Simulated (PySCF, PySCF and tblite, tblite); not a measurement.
# C5H7FOS: a path driven as pyramidal inversion, and NMR exchange, part 2 of 2

PySCF and tblite. Atoms count from 0. The steps go on from the part before.

## 7. Shieldings, saddle of leg 1: PBE0/pcSseg-1 in cyclohexane

The job: settings as JSON, then the geometry in Å.

```
{"job": {"kind": "nmr", "xc": "PBE0", "basis": "pcSseg-1", "solvent": "cyclohexane", "pop": false}, "charge": 0, "multiplicity": 1}
C      2.303647     0.317373     0.016763
C      0.854126     0.035429     0.003447
C      0.160724    -1.105982     0.049454
C     -1.343583    -1.024449     0.087283
F     -1.782540    -1.408653     1.355689
C     -1.841258     0.385079    -0.191757
S     -0.273094     1.362841    -0.138334
O     -0.093490     2.844393    -0.220400
H      2.858233    -0.592479     0.231732
H      2.530262     1.065725     0.774280
H      2.621924     0.713562    -0.946906
H      0.613738    -2.072664     0.157347
H     -1.802073    -1.754698    -0.591420
H     -2.514810     0.734898     0.586516
H     -2.291806     0.499625    -1.173694
```

The log of the run:

```text
coarse grid: 13568 points
cycle   1  E = -767.0343726628  dE =  1.509e+00  |g| = 9.362e-01  |ddm| = 3.768e+00
cycle   2  E = -766.3882954571  dE =  6.461e-01  |g| = 2.010e+00  |ddm| = 3.160e+00
cycle   3  E = -767.1800214375  dE = -7.917e-01  |g| = 3.004e-01  |ddm| = 2.594e+00
cycle   4  E = -767.1990454249  dE = -1.902e-02  |g| = 1.029e-01  |ddm| = 4.260e-01
cycle   5  E = -767.2011121745  dE = -2.067e-03  |g| = 3.002e-02  |ddm| = 1.203e-01
cycle   6  E = -767.2013191982  dE = -2.070e-04  |g| = 8.604e-03  |ddm| = 3.466e-02
cycle   7  E = -767.2013358673  dE = -1.667e-05  |g| = 3.593e-03  |ddm| = 1.040e-02
cycle   8  E = -767.2013388150  dE = -2.948e-06  |g| = 5.821e-04  |ddm| = 3.315e-03
final grid: 128208 points
cycle   9  E = -767.2692676759  dE = -2.704e-05  |g| = 1.186e-02  |ddm| = 3.195e-02
cycle  10  E = -767.2692045748  dE =  6.310e-05  |g| = 2.071e-02  |ddm| = 3.239e-02
cycle  11  E = -767.2692982990  dE = -9.372e-05  |g| = 3.052e-03  |ddm| = 2.355e-02
cycle  12  E = -767.2693000910  dE = -1.792e-06  |g| = 3.188e-04  |ddm| = 2.827e-03
cycle  13  E = -767.2693001057  dE = -1.469e-08  |g| = 1.716e-04  |ddm| = 4.309e-04
cycle  14  E = -767.2693001109  dE = -5.173e-09  |g| = 3.917e-05  |ddm| = 1.506e-04
cycle  15  E = -767.2693001111  dE = -2.949e-10  |g| = 1.779e-05  |ddm| = 4.697e-05
converged SCF energy = -767.2693001111

GIAO shielding tensors (ppm)
atom      isotropic    diamagn.    paramagn.     s11        s22        s33       span
  0 C      171.973     243.092     -71.119    153.894    174.277    187.748     33.854
  1 C       32.316     268.341    -236.025    -45.081     26.222    115.805    160.886
  2 C      101.280     252.071    -150.791     26.787    125.439    151.615    124.828
  3 C      100.974     242.064    -141.090     66.691     83.981    152.250     85.559
  4 F      333.463     473.531    -140.069    238.176    358.306    403.907    165.731
  5 C      131.720     254.340    -122.620    109.620    122.407    163.134     53.514
  6 S      247.057    1055.732    -808.676    -20.326    246.376    515.119    535.445
  7 O      366.977     398.428     -31.451    125.564    174.046    801.322    675.759
  8 H       29.122      27.808       1.314     24.616     27.624     35.127     10.512
  9 H       29.196      27.256       1.940     24.522     27.643     35.423     10.901
 10 H       29.194      26.945       2.249     24.607     27.167     35.808     11.201
 11 H       27.377      32.503      -5.127     23.562     27.781     30.787      7.225
 12 H       26.102      28.459      -2.357     22.693     25.086     30.525      7.832
 13 H       26.964      28.783      -1.819     24.270     25.677     30.945      6.675
 14 H       27.351      29.096      -1.745     22.596     26.371     33.086     10.490
```

Run time: 22 s. Hardware: 1 thread of Arm Neoverse V1, shared host; peak memory 0.92 GiB.

This run: HOMO -5.24 eV, LUMO -0.77 eV; dipole 3.71 D.

## 8. Shieldings, end: PBE0/pcSseg-1 in cyclohexane

The job: settings as JSON, then the geometry in Å.

```
{"job": {"kind": "nmr", "xc": "PBE0", "basis": "pcSseg-1", "solvent": "cyclohexane", "pop": false}, "charge": 0, "multiplicity": 1}
C      2.247401     0.337142     0.056531
C      0.796075     0.058836     0.114715
C      0.145923    -1.089085     0.041564
C     -1.349225    -1.013948     0.141302
F     -1.741557    -1.376270     1.425985
C     -1.757614     0.424986    -0.125338
S     -0.306256     1.519130     0.285670
O     -0.058134     2.347623    -0.895225
H      2.814607    -0.550108    -0.214777
H      2.594691     0.702086     1.023079
H      2.425328     1.123399    -0.677144
H      0.618492    -2.056002    -0.034626
H     -1.855535    -1.728149    -0.520885
H     -2.610630     0.712965     0.484793
H     -1.974462     0.595677    -1.177488
```

The log of the run:

```text
coarse grid: 13568 points
cycle   1  E = -767.0905420435  dE =  1.447e+00  |g| = 9.767e-01  |ddm| = 3.778e+00
cycle   2  E = -766.4516248788  dE =  6.389e-01  |g| = 2.025e+00  |ddm| = 3.521e+00
cycle   3  E = -767.2513598079  dE = -7.997e-01  |g| = 2.688e-01  |ddm| = 2.971e+00
cycle   4  E = -767.2655605090  dE = -1.420e-02  |g| = 9.887e-02  |ddm| = 3.750e-01
cycle   5  E = -767.2672942752  dE = -1.734e-03  |g| = 2.025e-02  |ddm| = 8.977e-02
cycle   6  E = -767.2673638897  dE = -6.961e-05  |g| = 7.959e-03  |ddm| = 2.056e-02
cycle   7  E = -767.2673767082  dE = -1.282e-05  |g| = 2.306e-03  |ddm| = 8.171e-03
cycle   8  E = -767.2673779789  dE = -1.271e-06  |g| = 6.628e-04  |ddm| = 3.075e-03
final grid: 128208 points
cycle   9  E = -767.3353044109  dE = -2.884e-05  |g| = 1.147e-02  |ddm| = 3.397e-02
cycle  10  E = -767.3352566799  dE =  4.773e-05  |g| = 1.901e-02  |ddm| = 3.165e-02
cycle  11  E = -767.3353329831  dE = -7.630e-05  |g| = 2.658e-03  |ddm| = 2.198e-02
cycle  12  E = -767.3353343467  dE = -1.364e-06  |g| = 3.159e-04  |ddm| = 2.508e-03
cycle  13  E = -767.3353343605  dE = -1.379e-08  |g| = 1.633e-04  |ddm| = 3.908e-04
cycle  14  E = -767.3353343647  dE = -4.253e-09  |g| = 2.942e-05  |ddm| = 1.276e-04
cycle  15  E = -767.3353343649  dE = -1.626e-10  |g| = 1.135e-05  |ddm| = 4.288e-05
converged SCF energy = -767.3353343649

GIAO shielding tensors (ppm)
atom      isotropic    diamagn.    paramagn.     s11        s22        s33       span
  0 C      172.048     244.251     -72.202    156.500    172.294    187.352     30.852
  1 C       13.904     268.151    -254.247    -79.786     15.155    106.343    186.128
  2 C       54.755     253.322    -198.567    -44.344     72.232    136.378    180.722
  3 C       88.188     242.983    -154.795     61.018     82.177    121.370     60.352
  4 F      356.376     473.358    -116.982    325.436    358.275    385.418     59.982
  5 C      114.742     254.473    -139.730     75.635    113.975    154.618     78.983
  6 S      107.564    1052.350    -944.786    -18.138    111.570    229.260    247.398
  7 O      274.770     396.238    -121.467     40.513    305.779    478.019    437.506
  8 H       29.344      28.472       0.871     24.802     27.965     35.264     10.463
  9 H       29.569      27.364       2.206     25.309     27.125     36.275     10.966
 10 H       29.026      28.108       0.918     24.358     28.594     34.125      9.767
 11 H       25.225      32.430      -7.205     23.229     24.659     27.787      4.558
 12 H       25.491      28.995      -3.504     22.265     25.157     29.051      6.786
 13 H       27.630      29.299      -1.670     25.037     26.997     30.855      5.818
 14 H       28.867      30.424      -1.556     26.118     27.548     32.936      6.819
```

Wall time 24 s (1 thread of Arm Neoverse V1, shared host); peak memory 0.89 GiB.

This run: HOMO -6.82 eV, LUMO -0.77 eV; dipole 2.93 D.

## 9. Barriers, rates and exchange

The job: settings as JSON, then the geometry in Å.

```
{"job": {"smiles": "CC1=C[C@@H](F)C[S@]1=O", "charge": 0, "mult": 1, "motion": "inversion", "what": "sulfoxide", "atoms": [6], "drives": [{"terms": [["t", [1, 5, 7, 6], 0.3333333333333333], ["t", [5, 7, 1, 6], 0.3333333333333333], ["t", [7, 1, 5, 6], 0.3333333333333333]], "neg": true, "n": 8}], "study": "path", "level": {"kind": "nmr", "xc": "PBE0", "basis": "pcSseg-1", "solvent": "cyclohexane"}, "fields": [90, 400, 800], "first": 3, "seed": 162, "kind": "path"}, "charge": 0, "multiplicity": 1}
C      2.249278     0.340050     0.005483
C      0.806043     0.032748    -0.105329
C      0.144713    -1.075268     0.177369
C     -1.337564    -1.042056    -0.043524
F     -2.001414    -1.662548     1.000886
C     -1.749162     0.419051    -0.140964
S     -0.270692     1.362031    -0.767759
O     -0.082692     2.525140     0.096898
H      2.777775    -0.426146     0.567523
H      2.365055     1.302497     0.503458
H      2.692918     0.425507    -0.986499
H      0.586879    -1.980100     0.563874
H     -1.618495    -1.613720    -0.940162
H     -1.971790     0.815067     0.849538
H     -2.595266     0.585736    -0.802704
```

The log of the run:

```text
stationary points (kcal/mol above the start)
  n  kind          group   xTB      DFT    lowest mode
  0  minimum      C1       0.00     0.00      68.8
  1  saddle       C1      56.34    41.95    -902.7
  2  minimum      C1      -0.28     0.30      54.4

GFN2-xTB energies: T/K, barrier G, reaction G (kcal/mol), k forward, k back (1/s)
 150.00    54.94    -0.26   2.77e-68   1.16e-68
 200.00    54.94    -0.26   3.84e-48      2e-48
 250.00    54.96    -0.26   4.74e-36   2.84e-36
 298.15    54.98    -0.25   3.09e-28   2.03e-28
 350.00    55.03    -0.24   3.19e-22   2.25e-22
 400.00    55.08    -0.23   6.71e-18   5.02e-18
 500.00    55.22    -0.21   7.61e-12   6.18e-12

PBE0/pcSseg-1 + D3(BJ), IEF-PCM cyclohexane energies: T/K, barrier G, reaction G (kcal/mol), k forward, k back (1/s)
 150.00    40.55     0.32   2.56e-47   7.38e-47
 200.00    40.55     0.32   2.04e-32   4.51e-32
 250.00    40.57     0.32    1.8e-23   3.42e-23
 298.15    40.59     0.33   1.09e-17   1.89e-17
 350.00    40.64     0.33   3.08e-13   4.98e-13
 400.00    40.69     0.34   4.88e-10   7.53e-10
 500.00    40.83     0.37   1.48e-05   2.15e-05
```

Barriers by level (kcal/mol; entropies in cal/(mol K)). Zero-point and thermal terms come from xTB in every row. ΔG‡ leaves symmetry out; the rate counts one path; effective ΔG‡, where given, is the barrier that would give that rate by Eyring's equation alone:

| level | ΔE‡ | with zero-point | ΔH‡ | ΔS‡ | ΔG‡ (298 K) | ΔE of reaction | k at 298 K (1/s) | effective ΔG‡ |
| --- | --- | --- | --- | --- | --- | --- | --- | --- |
| GFN2-xTB | 56.34 | 55.04 | 54.98 | 0.0 | 54.98 | -0.28 | 3.1e-28 | 54.98 |
| PBE0/pcSseg-1 + D3(BJ), IEF-PCM cyclohexane | 41.95 | 40.65 | 40.59 | 0.0 | 40.59 | 0.30 | 1.1e-17 | 40.59 |

Sites that the driver pairs across this motion, and where their lines would merge (no couplings; faster rotations or exchange between molecules can average them sooner):

| nucleus | sites: shielding (ppm) | proton frequency (MHz) | spread (Hz) | coalescence (K) | lines at 298 K |
| --- | --- | --- | --- | --- | --- |
| $^{17}$O | O7: 256.2; O7 (end): 274.8 | 800 | 2016 | above 800 | – |
| $^{13}$C | C1: 20.6; C1 (end): 13.9 | 800 | 1339 | above 800 | – |
| $^{1}$H | H14: 27.38; H14 (end): 28.87 | 800 | 1191 | above 800 | – |
| $^{13}$C | C3: 92.8; C3 (end): 88.2 | 800 | 933 | above 800 | – |
| $^{1}$H | H13: 28.60; H13 (end): 27.63 | 800 | 777 | above 800 | – |
| $^{13}$C | C2: 51.2; C2 (end): 54.8 | 800 | 712 | above 800 | – |
| $^{13}$C | C5: 117.8; C5 (end): 114.7 | 800 | 619 | above 800 | – |
| $^{1}$H | H12: 26.04; H12 (end): 25.49 | 800 | 442 | above 800 | – |

Rows that set an atom against itself at the end compare its shielding in the two forms.

Lines of quadrupolar nuclei are broad, so their coalescence could hardly be seen.

## 10. What came out

The summary covers parts 1 to 2.

| quantity | value |
| --- | --- |
| barrier (PBE0/pcSseg-1 + D3(BJ), IEF-PCM cyclohexane) | ΔE‡ 42.0, ΔG‡(298 K) 40.6 kcal/mol |
| barrier (GFN2-xTB) | ΔE‡ 56.3 kcal/mol |
| rate at 298 K | 1.1e-17 s⁻¹ |
| end of the path | 0.3 kcal/mol from the start |
| stages that failed or stayed incomplete | 1 |

What this shows: DFT puts the top 42.0 kcal/mol above the start (xTB: 56.3); the rate from the DFT barrier is 1.1e-17 s⁻¹ at 298 K. An error of 1.4 kcal/mol changes that rate tenfold.
